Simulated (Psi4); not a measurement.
# SiHF3 (SMILES F[SiH](F)F) at BLYP/def2-SVPD

What is the energy change on altering one bond length of SiHF3 at BLYP/def2-SVPD? 

The calculation is run with Psi4 1.11.

2 further runs of the same task are left out: 1 that didn't finish, 1 set aside as unsound or not needed.

### 1 The system as given

The species is SiHF3 (5 atoms), meant as a singlet with charge 0. As SMILES, `F[SiH](F)F`. The coordinates come from a PBE0-D4/def2-TZVP relaxation.

Bond lengths: F1–Si2 1.573 Å, Si2–F3 1.573 Å, Si2–F4 1.573 Å, Si2–H5 1.461 Å. Angles: F1–Si2–F3 108.3°, F1–Si2–F4 108.3°, F3–Si2–F4 108.3°, F1–Si2–H5 110.7°, F3–Si2–H5 110.7°, F4–Si2–H5 110.7°.

### 2 Energy and gradient at BLYP/def2-SVPD

f3hsi.in reads:

```
memory 1600 mb

molecule {
  0 1
  F     -0.447100    -0.082200     1.491300
  Si     0.040700     0.001700    -0.001800
  F     -0.597100     1.281400    -0.657200
  F     -0.495900    -1.263300    -0.767200
  H      1.499400     0.062400    -0.065100
  symmetry c1
  no_reorient
  no_com
}

set reference rks
set puream true
set e_convergence 1e-09
set d_convergence 1e-08
set scf_type pk
set dft_radial_points 99
set dft_spherical_points 590

result, w = gradient("blyp/def2-SVPD", return_wfn=True)
```

Run with:

```console
$ psi4 f3hsi.in f3hsi.out -n 1
```

f3hsi.out:

```text
[...]
  Running in c1 symmetry.
[...]
  Nuclear repulsion =  188.407850402666924
[...]
  Multiplicity = 1
[...]
  Nalpha       = 21
  Nbeta        = 21
[...]
    Number of basis functions: 101
[...]
   @RKS iter   1:  -589.31046488903360   -1.36946e-01   7.10456e-03 ADIIS/DIIS
[...]
   @RKS iter  10:  -589.47585946930815   -5.57066e-12   3.06689e-09 DIIS
[...]
    Orbital Energies [Eh]
    ---------------------
    Doubly Occupied:
       1A    -65.609961     2A    -24.329926     3A    -24.329866
       4A    -24.329849     5A     -5.183824     6A     -3.608055
       7A     -3.608054     8A     -3.603793     9A     -1.123228
      10A     -1.094179    11A     -1.094149    12A     -0.540731
      13A     -0.470549    14A     -0.470538    15A     -0.456410
      16A     -0.418025    17A     -0.418015    18A     -0.395115
      19A     -0.395097    20A     -0.378958    21A     -0.353585
[...]
  @RKS Final Energy:  -589.47585946930815
   => Energetics <=
    Nuclear Repulsion Energy =            188.4078504026669236
    One-Electron Energy =               -1193.5922284513933391
    Two-Electron Energy =                 468.4413954440061616
    DFT Exchange-Correlation Energy =     -52.7328768645878441
    Empirical Dispersion Energy =           0.0000000000000000
    VV10 Nonlocal Energy =                  0.0000000000000000
    Total Energy =                       -589.4758594693081477
[...]
 Multipole Moments:
 ------------------------------------------------------------------------------------
     Multipole            Electronic (a.u.)      Nuclear  (a.u.)        Total (a.u.)
 ------------------------------------------------------------------------------------
 L = 1.  Multiply by 2.5417464519 to convert [e a0] to [Debye]
 Dipole X            :         22.8129203          -22.2830836            0.5298368
 Dipole Y            :          0.9493645           -0.9272886            0.0220759
 Dipole Z            :         -0.9903852            0.9671618           -0.0232233
 Magnitude           :                                                    0.5308047
[...]
  -Total Gradient:
     Atom            X                  Y                   Z
    ------   -----------------  -----------------  -----------------
       1        0.012903585272     0.002283979311    -0.040921924976
       2       -0.039397479490    -0.001629227521     0.001627322946
       3        0.017120966284    -0.035177868502     0.018049341454
       4        0.014320114770     0.034728354947     0.021094819731
       5       -0.005000599052    -0.000209710052     0.000216327315
[...]
```

Wall time 44 s (1 thread of Intel Xeon Platinum 8259CL at 2.50GHz (Skylake/Cascade Lake), shared host); peak memory 0.65 GiB.

### 3 The distorted shape: the energy at BLYP/def2-SVPD

calc.dat reads:

```
memory 1.6 GB

molecule molecule1 {
  0 1
  F      0.196830     1.435823     2.409794
  Si     0.684630     1.519723     0.916694
  F      0.046830     2.799423     0.261294
  F     -0.495900    -1.263300    -0.767200
  H      2.143330     1.580423     0.853394
  symmetry c1
  no_reorient
  no_com
}

set puream true
set e_convergence 1e-09
set d_convergence 1e-08
set scf_type pk
set dft_radial_points 99
set dft_spherical_points 590

energy_value, wavefunction = energy('blyp/def2-SVPD', return_wfn=True)
```

Run with:

```console
$ psi4 -i calc.dat -o calc.out -n 1
```

calc.out:

```text
[...]
  Running in c1 symmetry.
[...]
  Nuclear repulsion =  151.166411406034456
[...]
  Multiplicity = 1
[...]
  Nalpha       = 21
  Nbeta        = 21
[...]
    Number of basis functions: 101
[...]
   @RKS iter   1:  -588.91080705545107   -1.44153e-01   8.85293e-03 ADIIS/DIIS
[...]
   @RKS iter  18:  -589.27456139042920   -8.07177e-12   5.39378e-09 DIIS
[...]
    Orbital Energies [Eh]
    ---------------------
    Doubly Occupied:
       1A    -65.678840     2A    -24.395187     3A    -24.395119
       4A    -24.207356     5A     -5.252520     6A     -3.677252
       7A     -3.676422     8A     -3.672560     9A     -1.174595
      10A     -1.154735    11A     -0.897232    12A     -0.591948
      13A     -0.523460    14A     -0.505151    15A     -0.488715
      16A     -0.460369    17A     -0.447709    18A     -0.435352
      19A     -0.266065    20A     -0.237453    21A     -0.237403
[...]
  @RKS Final Energy:  -589.27456139042920
   => Energetics <=
    Nuclear Repulsion Energy =            151.1664114060344559
    One-Electron Energy =               -1118.5292003619499610
    Two-Electron Energy =                 430.5932150910907126
    DFT Exchange-Correlation Energy =     -52.5049875256045624
    Empirical Dispersion Energy =           0.0000000000000000
    VV10 Nonlocal Energy =                  0.0000000000000000
    Total Energy =                       -589.2745613904291986
[...]
 Multipole Moments:
 ------------------------------------------------------------------------------------
     Multipole            Electronic (a.u.)      Nuclear  (a.u.)        Total (a.u.)
 ------------------------------------------------------------------------------------
 L = 1.  Multiply by 2.5417464519 to convert [e a0] to [Debye]
 Dipole X            :        -16.4488604           17.8730108            1.4241504
 Dipole Y            :        -91.6751906           93.7380862            2.0628956
 Dipole Z            :        -57.0357019           58.2453314            1.2096294
 Magnitude           :                                                    2.7833336
[...]
```

Wall time 35 s (1 thread of Intel Xeon Platinum 8259CL at 2.50GHz (Skylake/Cascade Lake), shared host); peak memory 0.75 GiB.

### 4 Outcome

Level: BLYP/def2-SVPD.

| quantity | value |
| --- | --- |
| first shape: total energy | -589.47586 Eh |
| first shape: dipole moment | 1.35 D |
| first shape: HOMO energy | -9.62 eV |
| first shape: LUMO energy | -0.24 eV |
| first shape: HOMO–LUMO gap | 9.38 eV |
| first shape: largest force on an atom | 2.216 eV/Å |
| distorted shape: total energy | -589.27456 Eh |
| distorted shape: dipole moment | 7.07 D |
| distorted shape: HOMO energy | -6.46 eV |
| distorted shape: LUMO energy | -6.24 eV |
| distorted shape: HOMO–LUMO gap | 0.22 eV |
| energy change with the Si2–F4 bond stretched from 1.573 to 3.460 Å | 5.478 eV |

**Reading.** One bond (distorted shape) is far stretched, which a spin-restricted single reference describes badly; a broken-symmetry solution may lie lower. With the Si2–F4 bond stretched from 1.573 to 3.460 Å the energy rises by 5.48 eV (126 kcal/mol). The first shape isn't relaxed at this level, so the change isn't measured from a minimum. A restricted reference can't describe the breaking bond well at this length. The largest force (first shape) is 2.22 eV/Å: the shape isn't a stationary point for this species at this level.
